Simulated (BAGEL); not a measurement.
# HF/6-31G(d) (density fitting with qzvpp-jkfit, spherical functions) run of C2H3ClFSi− (SMILES C=C[Si-](F)Cl)

What is the vertical ionisation energy of C2H3ClFSi− at HF/6-31G* (density fitting with qzvpp-jkfit, spherical functions)? 

The calculation is run with BAGEL 1.2.2.

8 further runs of the same task are left out: 5 that didn't finish, 3 set aside as unsound or not needed.

## 1. The molecule

C2H3ClFSi−: 8 atoms, total charge -1, spin state singlet. As SMILES, `C=C[Si-](F)Cl`. Geometry: relaxed at GFN2-xTB. This is one conformer, not always the lowest.

Bond lengths: C1–C2 1.326 Å, C2–Si3 1.892 Å, Si3–F4 1.693 Å, Si3–Cl5 2.264 Å, C1–H6 1.088 Å, C1–H7 1.080 Å, C2–H8 1.093 Å. Angles: C1–C2–Si3 125.3°, C2–Si3–F4 97.3°, C2–Si3–Cl5 99.8°, F4–Si3–Cl5 96.8°, C1–C2–H8 117.2°, Si3–C2–H8 115.8°, C2–C1–H6 123.9°, C2–C1–H7 120.8°, H6–C1–H7 115.2°.

## 2. The energy at HF/6-31G(d) (density fitting with qzvpp-jkfit, spherical functions)

File input.json:

```json
{ "bagel": [

{
  "title": "molecule",
  "basis": "6-31gs.json",
  "df_basis": "qzvpp-jkfit",
  "angstrom": true,
  "geometry": [
    { "atom": "C", "xyz": [    0.415330,    1.200260,    0.414760 ] },
    { "atom": "C", "xyz": [   -0.294380,    0.088130,    0.543630 ] },
    { "atom": "Si", "xyz": [   -0.964700,   -0.953790,   -0.885870 ] },
    { "atom": "F", "xyz": [   -0.816060,   -2.465290,   -0.137310 ] },
    { "atom": "Cl", "xyz": [    0.898890,   -1.102110,   -2.162180 ] },
    { "atom": "H", "xyz": [    0.636480,    1.877910,    1.236080 ] },
    { "atom": "H", "xyz": [    0.850410,    1.472710,   -0.535740 ] },
    { "atom": "H", "xyz": [   -0.725970,   -0.117840,    1.526620 ] }
  ]
},
{ "title": "hf", "charge": -1 },
{ "title": "print", "file": "orbitals.molden", "orbitals": true }

]}
```

The basis set 6-31G* is read from a file made from the Basis Set Exchange's data (not shown).

On the command line:

```
$ BAGEL_NUM_THREADS=1 BAGEL input.json > input.out
```

Standard output:

```text
* using 1 threads per process

  ===============================================================
  ===============================================================

  *** Geometry ***

  { "atom" : "C", "xyz" : [      0.784860,      2.268163,      0.783783 ] },
  { "atom" : "C", "xyz" : [     -0.556298,      0.166542,      1.027312 ] },
  { "atom" : "Si", "xyz" : [     -1.823019,     -1.802402,     -1.674052 ] },
  { "atom" : "F", "xyz" : [     -1.542130,     -4.658723,     -0.259478 ] },
  { "atom" : "Cl", "xyz" : [      1.698656,     -2.082686,     -4.085928 ] },
  { "atom" : "H", "xyz" : [      1.202773,      3.548736,      2.335853 ] },
  { "atom" : "H", "xyz" : [      1.607042,      2.783019,     -1.012402 ] },
  { "atom" : "H", "xyz" : [     -1.371884,     -0.222685,      2.884894 ] },

  Number of auxiliary basis functions:      537

  Since a DF basis is specified, we compute 2- and 3-index integrals:
    o Being stored without compression. Storage requirement is 0.030 GB

  Number of basis functions:       84
  Number of electrons      :       55

    * METHOD: MOLECULE                             0.28

  *** RHF ***

  === Nuclear Repulsion ===
   257.9164236499

      * DIIS with orbital gradients will be used.

  === RHF iteration (6-31gs.json) ===
      0       -925.18244470          0.01768854           0.10
      1       -925.34149100          0.01008397           0.10
      2       -925.39748791          0.00151860           0.10
      3       -925.39968448          0.00052630           0.10
      4       -925.39995496          0.00011394           0.10
      5       -925.39998536          0.00003815           0.10
      6       -925.39998819          0.00001822           0.10
      7       -925.39998858          0.00000533           0.10
      8       -925.39998862          0.00000221           0.10
      9       -925.39998863          0.00000063           0.10
     10       -925.39998863          0.00000024           0.10
     11       -925.39998863          0.00000011           0.10
     12       -925.39998863          0.00000004           0.10
     13       -925.39998863          0.00000002           0.10
     14       -925.39998863          0.00000001           0.10
    * SCF iteration converged.

    * Permanent dipole moment:
           (   -0.239347,    -0.744718,    -0.918891) a.u.

    * METHOD: HF                                   1.68

    * METHOD: PRINT                                0.01

  ===============================================================
```

Run time: 2.1 s. Hardware: 1 thread of Arm Neoverse V2, shared host; peak memory 0.13 GiB.

## 3. Doublet neutral C2H3ClFSi, same level

File input.json:

```json
{ "bagel" : [

{
  "title" : "molecule",
  "basis" : "6-31gs.json",
  "df_basis" : "qzvpp-jkfit",
  "angstrom" : "true",
  "geometry" : [
    { "atom" : "C", "xyz" : [       0.415330,       1.200260,       0.414760 ] },
    { "atom" : "C", "xyz" : [      -0.294380,       0.088130,       0.543630 ] },
    { "atom" : "Si", "xyz" : [      -0.964700,      -0.953790,      -0.885870 ] },
    { "atom" : "F", "xyz" : [      -0.816060,      -2.465290,      -0.137310 ] },
    { "atom" : "Cl", "xyz" : [       0.898890,      -1.102110,      -2.162180 ] },
    { "atom" : "H", "xyz" : [       0.636480,       1.877910,       1.236080 ] },
    { "atom" : "H", "xyz" : [       0.850410,       1.472710,      -0.535740 ] },
    { "atom" : "H", "xyz" : [      -0.725970,      -0.117840,       1.526620 ] }
  ]
},

{ "title" : "rohf", "nopen" : 1 },

{ "title" : "print", "file" : "orbitals.molden", "orbitals" : "true" }

]}
```

The basis set 6-31G* is read from a file made from the Basis Set Exchange's data (not shown).

On the command line:

```
$ BAGEL_NUM_THREADS=1 BAGEL input.json > input.out
```

Standard output:

```text
* using 1 threads per process

  ===============================================================
  ===============================================================

  *** Geometry ***

  { "atom" : "C", "xyz" : [      0.784860,      2.268163,      0.783783 ] },
  { "atom" : "C", "xyz" : [     -0.556298,      0.166542,      1.027312 ] },
  { "atom" : "Si", "xyz" : [     -1.823019,     -1.802402,     -1.674052 ] },
  { "atom" : "F", "xyz" : [     -1.542130,     -4.658723,     -0.259478 ] },
  { "atom" : "Cl", "xyz" : [      1.698656,     -2.082686,     -4.085928 ] },
  { "atom" : "H", "xyz" : [      1.202773,      3.548736,      2.335853 ] },
  { "atom" : "H", "xyz" : [      1.607042,      2.783019,     -1.012402 ] },
  { "atom" : "H", "xyz" : [     -1.371884,     -0.222685,      2.884894 ] },

  Number of auxiliary basis functions:      537

  Since a DF basis is specified, we compute 2- and 3-index integrals:
    o Being stored without compression. Storage requirement is 0.030 GB

  Number of basis functions:       84
  Number of electrons      :       55

    * METHOD: MOLECULE                             0.28

  *** Open-shell HF ***

  === Nuclear Repulsion ===
   257.9164236499

      * DIIS with orbital gradients will be used.

  === ROHF iteration (6-31gs.json) ===
      0       -925.10390193          0.03572720           0.20
      1       -925.25870085          0.02260745           0.20
      2       -925.30694900          0.01404827           0.19
      3       -925.33530033          0.00138857           0.19
      4       -925.33651852          0.00066892           0.19
      5       -925.33696347          0.00028218           0.19
      6       -925.33708972          0.00006088           0.19
      7       -925.33715290          0.00002930           0.19
      8       -925.33715807          0.00001055           0.19
      9       -925.33715964          0.00000365           0.19
     10       -925.33715979          0.00000142           0.19
     11       -925.33716001          0.00000054           0.19
     12       -925.33716003          0.00000021           0.19
     13       -925.33716006          0.00000010           0.19
     14       -925.33716006          0.00000005           0.19
     15       -925.33716007          0.00000002           0.19
     16       -925.33716007          0.00000001           0.19
    * SCF iteration converged.

    * S^2 (ROHF) is 0.7500

    * Permanent dipole moment:
           (    1.173915,    -1.254487,    -0.490865) a.u.

    * METHOD: ROHF                                 3.48

    * METHOD: PRINT                                0.01

  ===============================================================
```

Wall time 4.2 s (1 thread of Arm Neoverse V2, shared host); peak memory 0.13 GiB.

## 4. Results

At HF/6-31G* (density fitting with qzvpp-jkfit, spherical functions):

| quantity | value |
| --- | --- |
| singlet C2H3ClFSi−: total energy | -925.39999 Eh |
| singlet C2H3ClFSi−: HOMO energy | -2.72 eV |
| singlet C2H3ClFSi−: LUMO energy | 8.10 eV |
| singlet C2H3ClFSi−: HOMO–LUMO gap (to an unbound level, set by the basis) | 10.82 eV |
| doublet neutral C2H3ClFSi: total energy | -925.33716 Eh |
| doublet neutral C2H3ClFSi: dipole moment | 4.54 D |
| doublet neutral C2H3ClFSi: ⟨S²⟩ | 0.750 |
| vertical detachment energy (to the doublet neutral) | 1.710 eV |

What this shows: Removing an electron at fixed nuclei costs 1.71 eV (39 kcal/mol). The negative HOMO energy of the first species, 2.72 eV, lies 1.01 eV above that difference.
